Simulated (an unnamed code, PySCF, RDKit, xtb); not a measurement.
# Isomers of C5H4FNS, a sample narrowed down

A sample of isomers of C5H4FNS is drawn. Aim: find which of them has the lowest free energy at 298.15 K, then its properties. The sample is small against all isomers, and the most stable one of this formula need not be in it.

Plan: many cheap relaxations first (GFN2-xTB), then density-functional screening, relaxation at PBE-D3(BJ)/def2-SVP, vibrations (at GFN2-xTB) and a final energy. The numbers are computed, not measured.

### 1 Possible bonding patterns

Isomers were taken from a list of plausible structures; this is a sample, not all of them. That gives 14 candidates.

| label | SMILES | spin |
| --- | --- | --- |
| c009 | C=Nc1ccsc1F | singlet |
| c021 | F/C=C/c1cnsc1 | singlet |
| c114 | Fc1ccc(S)cn1 | singlet |
| c118 | C=Cc1csc(F)n1 | singlet |
| c159 | C=Cc1nc(F)cs1 | singlet |
| c164 | N#CC1=CSC[C@@H]1F | singlet |
| c203 | N=Cc1sccc1F | singlet |
| c275 | C=C(F)c1cncs1 | singlet |
| c511 | C[C@H](C#N)C(F)=C=S | singlet |
| c788 | F/C=C/c1cncs1 | singlet |
| c792 | N#CCCC(F)=C=S | singlet |
| c822 | C=Cc1scnc1F | singlet |
| c861 | N#C[C@@H]1CC=C(F)S1 | singlet |
| c883 | C=Cc1sncc1F | singlet |

Candidates are built by distance geometry, with a force field where one applies, in up to four conformers (letters a to d).

### 2 First filter: tight binding

All 25 starts are relaxed the same way. One of them, c009a (taken from a list of plausible isomers, embedded by distance geometry and MMFF94), in full:

start.xyz

```xyz
12
c009a
C     -0.421747     2.991183     1.214685
C     -0.459938     0.963718     0.274790
C     -0.944105     0.402460    -0.985185
C     -1.493499    -0.849538    -0.845679
C     -0.615606     0.005797     1.278455
F     -0.240535     0.201519     2.560908
N      0.149009     2.191593     0.350904
S     -1.369444    -1.414297     0.788563
H      0.005915     3.970960     1.378247
H     -1.289454     2.640382     1.852667
H     -0.928998     0.963915    -1.884914
H     -1.904011    -1.440527    -1.629053
```

Run with:

```
xtb start.xyz --gfn 2 --opt
```

The program printed (excerpt; [...] marks lines left out):

```text
* xtb version 6.7.1
[...]
          :  # basis functions                  42          :
[...]
          :  # electrons                        42          :
[...]
          :  Hamiltonian                  GFN2-xTB          :
[...]
          :  net charge                          0          :
          :  unpaired electrons                  0          :
[...]
   *** convergence criteria satisfied after 13 iterations ***
[...]
   *** GEOMETRY OPTIMIZATION CONVERGED AFTER 14 ITERATIONS ***
[...]
   *** convergence criteria satisfied after 3 iterations ***
[...]
         ::                     SUMMARY                     ::
         :::::::::::::::::::::::::::::::::::::::::::::::::::::
         :: total energy             -23.588989322260 Eh    ::
         :: gradient norm              0.000701656332 Eh/a0 ::
         :: HOMO-LUMO gap              2.806874379000 eV    ::
         ::.................................................::
         :: SCC energy               -23.873634810559 Eh    ::
         :: -> isotropic ES            0.015215818046 Eh    ::
         :: -> anisotropic ES          0.000764462608 Eh    ::
         :: -> anisotropic XC          0.011224440445 Eh    ::
         :: -> dispersion             -0.010142865560 Eh    ::
         :: repulsion energy           0.284645488299 Eh    ::
         :: add. restraining           0.000000000000 Eh    ::
         :: total charge              -0.000000000000 e     ::
         :::::::::::::::::::::::::::::::::::::::::::::::::::::
[...]
        21        2.0000           -0.3828028             -10.4166 (HOMO)
        22                         -0.2796521              -7.6097 (LUMO)
[...]
          | TOTAL ENERGY              -23.588989322260 Eh   |
          | GRADIENT NORM               0.000701656332 Eh/α |
          | HOMO-LUMO GAP               2.806874379000 eV   |
           -------------------------------------------------
[...]
```

### 3 Distinct minima at GFN2-xTB

25 of the 25 relaxations converged. 25 distinct structures remain, the lowest 22 here:

| label | start | SMILES after | spin | energy (kcal/mol) |
| --- | --- | --- | --- | --- |
| c114a | drawn | Fc1ccc(S)cn1 | singlet | 0.0 |
| c159b | drawn | C=Cc1nc(F)cs1 | singlet | 14.8 |
| c788b | drawn | F/C=C/c1cncs1 | singlet | 14.9 |
| c159a | drawn | C=Cc1nc(F)cs1 | singlet | 15.2 |
| c275b | drawn | C=C(F)c1cncs1 | singlet | 15.7 |
| c788a | drawn | F/C=C/c1cncs1 | singlet | 16.1 |
| c822b | drawn | C=Cc1scnc1F | singlet | 16.2 |
| c118a | drawn | C=Cc1csc(F)n1 | singlet | 17.1 |
| c822a | drawn | C=Cc1scnc1F | singlet | 17.1 |
| c275a | drawn | C=C(F)c1cncs1 | singlet | 17.3 |
| c118b | drawn | C=Cc1csc(F)n1 | singlet | 17.6 |
| c021a | drawn | F/C=C/c1cnsc1 | singlet | 18.7 |
| c021b | drawn | F/C=C/c1cnsc1 | singlet | 18.8 |
| c883b | drawn | C=Cc1sncc1F | singlet | 20.0 |
| c883a | drawn | C=Cc1sncc1F | singlet | 20.7 |
| c203a | drawn | N=Cc1sccc1F | singlet | 24.8 |
| c203b | drawn | N=Cc1sccc1F | singlet | 25.2 |
| c009a | drawn | C=Nc1ccsc1F | singlet | 27.7 |
| c164a | drawn | N#CC1=CSC[C@@H]1F | singlet | 29.9 |
| c861a | drawn | N#C[C@@H]1CC=C(F)S1 | singlet | 35.5 |
| c792b | drawn | N#CCCC(F)=C=S | singlet | 59.3 |
| c792a | drawn | N#CCCC(F)=C=S | singlet | 59.4 |

### 4 Second filter: single points

A choice of the minima (the low ones first, few conformers of a pattern, up to a cap) and the lowest that fell apart get a single point at r2SCAN-D4/def2-SVP on the tight-binding geometry, and one at HF/STO-3G for comparison. The lowest singlets are also tried as triplets at the same geometry (label ending in t). Within 30 kcal/mol but not screened, among others: c203b, c009a, c164a. The first, c114a:

input.yaml

```yaml
basis:
  gaussian:
    orbitals: def2-SVP
crystal:
  periodic: [false, false, false]
  atoms:
    - {symbol: C, position_ang: [0.663795, 0.388457, 0.159477]}
    - {symbol: C, position_ang: [-0.455102, 0.034399, 0.902906]}
    - {symbol: C, position_ang: [-1.608675, -0.250414, 0.200283]}
    - {symbol: C, position_ang: [-1.592551, -0.170285, -1.192937]}
    - {symbol: C, position_ang: [-0.404602, 0.195322, -1.819244]}
    - {symbol: F, position_ang: [1.807440, 0.675569, 0.792541]}
    - {symbol: "N", position_ang: [0.697120, 0.467683, -1.149442]}
    - {symbol: S, position_ang: [-3.060123, -0.530042, -2.094264]}
    - {symbol: H, position_ang: [-0.411109, -0.011995, 1.978366]}
    - {symbol: H, position_ang: [-2.515136, -0.532019, 0.713868]}
    - {symbol: H, position_ang: [-2.534409, -0.324330, -3.300938]}
    - {symbol: H, position_ang: [-0.330204, 0.273659, -2.895697]}
hamiltonian:
  xc: {name: r2SCAN}
  dispersion: d4
scf:
  lower_state_search: "off"
```

Run with:

```
dft run input.yaml --threads 4 --pin off --max-ram 7830MiB --events-out events.jsonl --progress --plain --runs-dir runs
```

The program printed (excerpt; [...] marks lines left out):

```text
Warning: RAYON_NUM_THREADS=4 ignored (pool sized by the plan → 4); use --threads N
Functional definition: r2SCAN
  name "r2SCAN"
[...]
1547 factors; their error is unknown
[...]
mean field -20275.95615952 eV, -745.1276453257 hartree, gradient 2.6e-6 eV, S^2 0.000000; 0 other end points of the search recorded, 0 dependent functions left out
reference -20275.95616794 eV, -745.1276456350 hartree; 33, 33 occupied and 103, 103 virtual orbitals, 1547 factors
Total energy: -20276.05005404 eV, -745.1310958855 hartree
Checks for a lower state left out: stability, starts, cluster_reference, orbital_swaps, neighbouring_geometries, increment
```

Wall time 2.1 s (4 threads of Arm Neoverse V1, shared host); peak memory 0.19 GiB.

Relative energies in kcal/mol, each column from its lowest structure that stays in one piece:

| label | SMILES | spin | GFN2-xTB | HF/STO-3G | r2SCAN-D4/def2-SVP |
| --- | --- | --- | --- | --- | --- |
| c114a | Fc1ccc(S)cn1 | singlet | 0.0 | 0.0 | 0.0 |
| c159a | C=Cc1nc(F)cs1 | singlet | 15.2 | 20.9 | 17.5 |
| c159b | C=Cc1nc(F)cs1 | singlet | 14.8 | 20.8 | 18.0 |
| c822b | C=Cc1scnc1F | singlet | 16.2 | 20.4 | 18.8 |
| c275b | C=C(F)c1cncs1 | singlet | 15.7 | 21.5 | 19.4 |
| c118a | C=Cc1csc(F)n1 | singlet | 17.1 | 18.4 | 19.5 |
| c822a | C=Cc1scnc1F | singlet | 17.1 | 21.2 | 19.9 |
| c275a | C=C(F)c1cncs1 | singlet | 17.3 | 21.8 | 20.5 |
| c788b | F/C=C/c1cncs1 | singlet | 14.9 | 21.3 | 21.3 |
| c203a | N=Cc1sccc1F | singlet | 24.8 | 24.4 | 21.7 |
| c118b | C=Cc1csc(F)n1 | singlet | 17.6 | 19.3 | 22.0 |
| c788a | F/C=C/c1cncs1 | singlet | 16.1 | 22.1 | 23.1 |
| c021a | F/C=C/c1cnsc1 | singlet | 18.7 | 26.9 | 28.3 |
| c021b | F/C=C/c1cnsc1 | singlet | 18.8 | 27.1 | 28.8 |
| c883b | C=Cc1sncc1F | singlet | 20.0 | 28.3 | 29.8 |
| c883a | C=Cc1sncc1F | singlet | 20.7 | 28.9 | 30.3 |
| c159at | C=Cc1nc(F)cs1 | triplet | – | – | 79.4 |
| c114at | Fc1ccc(S)cn1 | triplet | – | – | 84.1 |

### 5 Relaxing the best candidates

5 candidates are relaxed at PBE-D3(BJ)/def2-SVP (chosen among the lowest in one piece, one conformer a pattern). The first, c114a:

input.yaml, as its differences from that of step 4:

```diff
@@ -1,4 +1 @@
-basis:
-  gaussian:
-    orbitals: def2-SVP
 crystal:
@@ -18,6 +15,11 @@
     - {symbol: H, position_ang: [-0.330204, 0.273659, -2.895697]}
+basis:
+  gaussian:
+    orbitals: def2-SVP
+relax:
+  f_tol: 0.006
+scf:
+  lower_state_search: off
 hamiltonian:
-  xc: {name: r2SCAN}
-  dispersion: d4
-scf:
-  lower_state_search: "off"
+  xc: pbe
+  dispersion: d3bj
```

Run with:

```
dft run input.yaml --threads 4 --pin off --max-ram 7830MiB --events-out events.jsonl --progress --plain --runs-dir runs
```

The program printed (excerpt; [...] marks lines left out):

```text
Warning: RAYON_NUM_THREADS=4 ignored (pool sized by the plan → 4); use --threads N
[...]
Functional definition: PBE
  name "PBE"
[...]
1547 factors; their error is unknown
[...]
mean field -20266.27697966 eV, -744.7719420267 hartree, gradient 6.4e-6 eV, S^2 0.000000; 0 other end points of the search recorded, 0 dependent functions left out
[...]
reference -20266.27700931 eV, -744.7719431163 hartree; 33, 33 occupied and 103, 103 virtual orbitals, 1547 factors
[...]
Atom 8 at    -0.406774    -0.011213     2.010011 Å, force    -0.000180     0.000108     0.000035 eV/Å
Atom 9 at    -2.531991    -0.537610     0.739211 Å, force    -0.000286    -0.000236     0.000008 eV/Å
Atom 10 at    -2.564153    -0.328335    -3.341081 Å, force     0.000187     0.000162    -0.000016 eV/Å
Atom 11 at    -0.331704     0.275739    -2.930485 Å, force    -0.001098    -0.000299    -0.000798 eV/Å
Dipole moment:    -0.427156    -0.117917    -0.033332 e Å
Checks for a lower state left out: stability, starts, cluster_reference, orbital_swaps, neighbouring_geometries, increment
```

Wall time 7.2 s (4 threads of Arm Neoverse V1, shared host); peak memory 0.18 GiB.

Energy change by step (eV): 0.0000, -0.0846, -0.0932, -0.0933, -0.0933.

After the run. Bond lengths: C1–C2 1.405 Å, C2–C3 1.397 Å, C3–C4 1.414 Å, C4–C5 1.412 Å, C1–F6 1.342 Å, C1–N7 1.319 Å, C5–N7 1.339 Å, C4–S8 1.772 Å, C2–H9 1.099 Å, C3–H10 1.101 Å, S8–H11 1.362 Å, C5–H12 1.105 Å. Some angles: C1–C2–C3 117.3°, C2–C1–F6 118.8°, C2–C1–N7 124.5°, F6–C1–N7 116.7°, C2–C3–C4 119.4°, C3–C4–C5 117.3°, C3–C4–S8 119.1°, C5–C4–S8 123.6°, C4–C5–N7 123.2°, C1–N7–C5 118.2°.

### 6 The relaxed candidates

| label | spin | r2SCAN-D4/def2-SVP (kcal/mol) | PBE-D3(BJ)/def2-SVP, relaxed (kcal/mol) | time |
| --- | --- | --- | --- | --- |
| c114a | singlet | 0.0 | 0.0 | 7.2 s |
| c159a | singlet | 17.5 | 16.3 | 10 s |
| c822b | singlet | 18.8 | 17.3 | 9.9 s |
| c275b | singlet | 19.4 | 18.0 | 8.7 s |
| c118a | singlet | 19.5 | 18.2 | 8.7 s |

c114a: Bond lengths: C1–C2 1.405 Å, C2–C3 1.397 Å, C3–C4 1.414 Å, C4–C5 1.412 Å, C1–F6 1.342 Å, C1–N7 1.319 Å, C5–N7 1.339 Å, C4–S8 1.772 Å, C2–H9 1.099 Å, C3–H10 1.101 Å, S8–H11 1.362 Å, C5–H12 1.105 Å. Some angles: C1–C2–C3 117.3°, C2–C1–F6 118.8°, C2–C1–N7 124.5°, F6–C1–N7 116.7°, C2–C3–C4 119.4°, C3–C4–C5 117.3°, C3–C4–S8 119.1°, C5–C4–S8 123.6°, C4–C5–N7 123.2°, C1–N7–C5 118.2°.

c159a: Bond lengths: C1–C2 1.351 Å, C2–C3 1.455 Å, C4–C5 1.386 Å, C4–F6 1.332 Å, C3–N7 1.322 Å, C4–N7 1.349 Å, C3–S8 1.767 Å, C5–S8 1.727 Å, C1–H9 1.100 Å, C1–H10 1.101 Å, C2–H11 1.103 Å, C5–H12 1.095 Å. Some angles: C1–C2–C3 123.5°, C2–C3–N7 126.1°, C2–C3–S8 120.1°, N7–C3–S8 113.8°, C4–C5–S8 108.4°, C5–C4–F6 123.3°, C5–C4–N7 117.8°, F6–C4–N7 118.8°, C3–N7–C4 110.5°, C3–S8–C5 89.5°.

c822b: Bond lengths: C1–C2 1.352 Å, C2–C3 1.448 Å, C3–C5 1.395 Å, C5–F6 1.333 Å, C4–N7 1.312 Å, C5–N7 1.352 Å, C3–S8 1.750 Å, C4–S8 1.747 Å, C1–H9 1.099 Å, C1–H10 1.102 Å, C2–H11 1.103 Å, C4–H12 1.100 Å. Some angles: C1–C2–C3 127.0°, C2–C3–C5 127.2°, C2–C3–S8 125.7°, C5–C3–S8 107.1°, C3–C5–F6 122.6°, C3–C5–N7 118.5°, F6–C5–N7 119.0°, C4–N7–C5 109.6°, N7–C4–S8 115.6°, C3–S8–C4 89.3°.

c275b: Bond lengths: C1–C2 1.348 Å, C2–C3 1.457 Å, C3–C4 1.392 Å, C2–F6 1.353 Å, C4–N7 1.368 Å, C5–N7 1.308 Å, C3–S8 1.743 Å, C5–S8 1.754 Å, C1–H9 1.098 Å, C1–H10 1.098 Å, C4–H11 1.098 Å, C5–H12 1.100 Å. Some angles: C1–C2–C3 128.5°, C1–C2–F6 119.6°, C3–C2–F6 111.9°, C2–C3–C4 126.9°, C2–C3–S8 124.0°, C4–C3–S8 109.1°, C3–C4–N7 116.1°, C4–N7–C5 110.8°, N7–C5–S8 115.4°, C3–S8–C5 88.7°.

### 7 Harmonic analysis of the finalists

The lowest few in one piece go on as finalists (c275b, c118a drop out). In this search the thermal terms come from GFN2-xTB at its own nearest minimum. The first, c114a:

start.xyz

```xyz
12
c114a
C      0.689062     0.394636     0.169144
C     -0.447678     0.036418     0.912916
C     -1.614788    -0.251993     0.202039
C     -1.605189    -0.173458    -1.209384
C     -0.392755     0.199378    -1.829415
F      1.827088     0.678021     0.822197
N      0.726041     0.475837    -1.147117
S     -3.090715    -0.541416    -2.103117
H     -0.406774    -0.011213     2.010011
H     -2.531991    -0.537610     0.739211
H     -2.564153    -0.328335    -3.341081
H     -0.331704     0.275739    -2.930485
```

Run with:

```
xtb start.xyz --gfn 2 --ohess tight
```

The program printed (excerpt; [...] marks lines left out):

```text
[...]
         ::                     SUMMARY                     ::
         :::::::::::::::::::::::::::::::::::::::::::::::::::::
         :: total energy             -23.633209039247 Eh    ::
         :: gradient norm              0.000112048354 Eh/a0 ::
         :: HOMO-LUMO gap              3.224809554157 eV    ::
         ::.................................................::
         :: SCC energy               -23.915371803044 Eh    ::
         :: -> isotropic ES            0.021469406437 Eh    ::
         :: -> anisotropic ES          0.001003437734 Eh    ::
         :: -> anisotropic XC          0.010146730338 Eh    ::
         :: -> dispersion             -0.010171285221 Eh    ::
         :: repulsion energy           0.282162763797 Eh    ::
         :: add. restraining           0.000000000000 Eh    ::
         :: total charge              -0.000000000000 e     ::
         :::::::::::::::::::::::::::::::::::::::::::::::::::::
[...]
          | TOTAL ENERGY              -23.633209039249 Eh   |
          | TOTAL ENTHALPY            -23.548974126355 Eh   |
          | TOTAL FREE ENERGY         -23.588595597666 Eh   |
          | GRADIENT NORM               0.000112009273 Eh/α |
[...]
```

### 8 Zero-point energy and free-energy terms

As xtb prints them, at 298.15 K, with its own treatment of low modes:

| label | SMILES | spin | lowest mode (cm⁻¹) | zero-point (kcal/mol) | G − E (kcal/mol) |
| --- | --- | --- | --- | --- | --- |
| c114a | Fc1ccc(S)cn1 | singlet | 109 | 47.8 | 28.0 |
| c159a | C=Cc1nc(F)cs1 | singlet | 99 | 48.7 | 28.5 |
| c822b | C=Cc1scnc1F | singlet | 98 | 48.8 | 28.7 |

### 9 Last filter: a higher level

Each finalist gets a single point at CCSD(T)/def2-SVP + MP2/def2-TZVPP - MP2/def2-SVP.

c114a, CCSD(T)/def2-SVP:

input.yaml

```yaml
crystal:
  periodic: [false, false, false]
  atoms:
    - {symbol: C, position_ang: [0.689062, 0.394636, 0.169144]}
    - {symbol: C, position_ang: [-0.447678, 0.036418, 0.912916]}
    - {symbol: C, position_ang: [-1.614788, -0.251993, 0.202039]}
    - {symbol: C, position_ang: [-1.605189, -0.173458, -1.209384]}
    - {symbol: C, position_ang: [-0.392755, 0.199378, -1.829415]}
    - {symbol: F, position_ang: [1.827088, 0.678021, 0.822197]}
    - {symbol: "N", position_ang: [0.726041, 0.475837, -1.147117]}
    - {symbol: S, position_ang: [-3.090715, -0.541416, -2.103117]}
    - {symbol: H, position_ang: [-0.406774, -0.011213, 2.010011]}
    - {symbol: H, position_ang: [-2.531991, -0.537610, 0.739211]}
    - {symbol: H, position_ang: [-2.564153, -0.328335, -3.341081]}
    - {symbol: H, position_ang: [-0.331704, 0.275739, -2.930485]}
basis:
  gaussian:
    orbitals: def2-SVP
correlation:
  method: ccsd_t
  frozen_orbitals: {"N": 1, S: 5, H: 0, F: 1, C: 1}
```

Run with:

```
dft run input.yaml --threads 4 --pin off --max-ram 7830MiB --events-out events.jsonl --progress --plain --runs-dir runs
```

The program printed (excerpt; [...] marks lines left out):

```text
Warning: RAYON_NUM_THREADS=4 ignored (pool sized by the plan → 4); use --threads N
Functional definition: HF
  name "HF"
[...]
1369 factors; integrals over basis functions are off by at most 1.6e-3 eV
[...]
mean field -20209.42387252 eV, -742.6826288758 hartree, gradient 3.0e-6 eV, S^2 0.000000; 0 other end points of the search recorded, 0 dependent functions left out; unrestricted orbitals would lower it
12 core orbitals not correlated: weight in the atoms' cores, before any rotation towards them, 1.000 or more for the frozen orbitals, at most 0.000 for the correlated occupied ones
reference -20209.42387252 eV, -742.6826288758 hartree; 21, 21 occupied and 103, 103 virtual orbitals, 1369 factors
second order -30.38922529 eV of doubles, -0.00000000 eV of singles
cycle   1  -30.37827994 eV  change    1.1e-2 eV  update   1.4e-1
[...]
cycle  10  -31.45439304 eV  change    1.7e-6 eV  update   2.3e-5
perturbative correction -1.28319718 eV, -0.0471566265 hartree
Total energy: -20242.16146274 eV, -743.8857131259 hartree
```

It took 29 s on 4 threads of Arm Neoverse V1, shared host; peak memory 1.1 GiB.

### 10 c114a at MP2/def2-TZVPP

input.yaml, as its differences from that of step 9:

```diff
@@ -9,3 +9,3 @@
     - {symbol: F, position_ang: [1.827088, 0.678021, 0.822197]}
-    - {symbol: "N", position_ang: [0.726041, 0.475837, -1.147117]}
+    - {symbol: N, position_ang: [0.726041, 0.475837, -1.147117]}
     - {symbol: S, position_ang: [-3.090715, -0.541416, -2.103117]}
@@ -17,5 +17,5 @@
   gaussian:
-    orbitals: def2-SVP
+    orbitals: def2-TZVPP
 correlation:
-  method: ccsd_t
+  method: mp2
   frozen_orbitals: {"N": 1, S: 5, H: 0, F: 1, C: 1}
```

Run with:

```
dft run input.yaml --threads 4 --pin off --max-ram 7830MiB --events-out events.jsonl --progress --plain --runs-dir runs
```

The program printed (excerpt; [...] marks lines left out):

```text
Warning: RAYON_NUM_THREADS=4 ignored (pool sized by the plan → 4); use --threads N
[... 2 set-up lines as earlier in the session ...]
[...]
1940 factors; integrals over basis functions are off by at most 1.2e-3 eV
[...]
mean field -20224.02695272 eV, -743.2192821748 hartree, gradient 2.5e-6 eV, S^2 0.000000; 0 other end points of the search recorded, 0 dependent functions left out; unrestricted orbitals would lower it
12 core orbitals not correlated: weight in the atoms' cores, before any rotation towards them, 1.000 or more for the frozen orbitals, at most 0.000 for the correlated occupied ones
reference -20224.02695272 eV, -743.2192821748 hartree; 21, 21 occupied and 282, 282 virtual orbitals, 1940 factors
second order -38.03110581 eV of doubles, -0.00000000 eV of singles
Total energy: -20262.05805853 eV, -744.6168995348 hartree
```

It took 9.9 s on 4 threads of Arm Neoverse V1, shared host; peak memory 1.1 GiB.

### 11 c159a at CCSD(T)/def2-SVP

input.yaml

```yaml
crystal:
  periodic: [false, false, false]
  atoms:
    - {symbol: C, position_ang: [-0.877930, -1.034599, 1.623293]}
    - {symbol: C, position_ang: [-0.037854, -0.548545, 0.682893]}
    - {symbol: C, position_ang: [-0.486241, 0.020859, -0.578982]}
    - {symbol: C, position_ang: [-1.796195, 0.712787, -2.198293]}
    - {symbol: C, position_ang: [-0.599284, 1.060945, -2.804773]}
    - {symbol: F, position_ang: [-2.986785, 0.913937, -2.759892]}
    - {symbol: N, position_ang: [-1.740738, 0.141939, -0.977457]}
    - {symbol: S, position_ang: [0.693592, 0.630715, -1.744174]}
    - {symbol: H, position_ang: [-0.494303, -1.456305, 2.563555]}
    - {symbol: H, position_ang: [-1.966590, -1.015531, 1.461016]}
    - {symbol: H, position_ang: [1.052730, -0.567384, 0.844921]}
    - {symbol: H, position_ang: [-0.440248, 1.528503, -3.781818]}
basis:
  gaussian:
    orbitals: def2-SVP
magnetization:
  spin_polarized: false
correlation:
  method: ccsd_t
  frozen_orbitals: {"N": 1, S: 5, H: 0, F: 1, C: 1}
```

Run with:

```
dft run input.yaml --threads 4 --pin off --max-ram 7830MiB --events-out events.jsonl --progress --plain --runs-dir runs
```

The program printed (excerpt; [...] marks lines left out):

```text
Warning: RAYON_NUM_THREADS=4 ignored (pool sized by the plan → 4); use --threads N
[... 2 set-up lines as earlier in the session ...]
[...]
1372 factors; integrals over basis functions are off by at most 1.2e-3 eV
[...]
mean field -20208.41206537 eV, -742.6454456485 hartree, gradient 2.7e-6 eV, S^2 0.000000; 0 other end points of the search recorded, 0 dependent functions left out; unrestricted orbitals would lower it
12 core orbitals not correlated: weight in the atoms' cores, before any rotation towards them, 1.000 or more for the frozen orbitals, at most 0.000 for the correlated occupied ones
reference -20208.41206537 eV, -742.6454456485 hartree; 21, 21 occupied and 103, 103 virtual orbitals, 1372 factors
second order -30.63009412 eV of doubles, -0.00000000 eV of singles
cycle   1  -30.58508837 eV  change    4.5e-2 eV  update   1.5e-1
[...]
cycle  10  -31.69978818 eV  change   -3.7e-5 eV  update   4.8e-5
perturbative correction -1.32546197 eV, -0.0487098291 hartree
Total energy: -20241.43731552 eV, -743.8591012062 hartree
```

It took 29 s on 4 threads of Arm Neoverse V1, shared host; peak memory 1 GiB.

For c114a, c159a, c822b the log finds that unrestricted Hartree-Fock orbitals lie lower, a sign to watch the closed-shell reference there.

(Continued in part 2 of 2.)
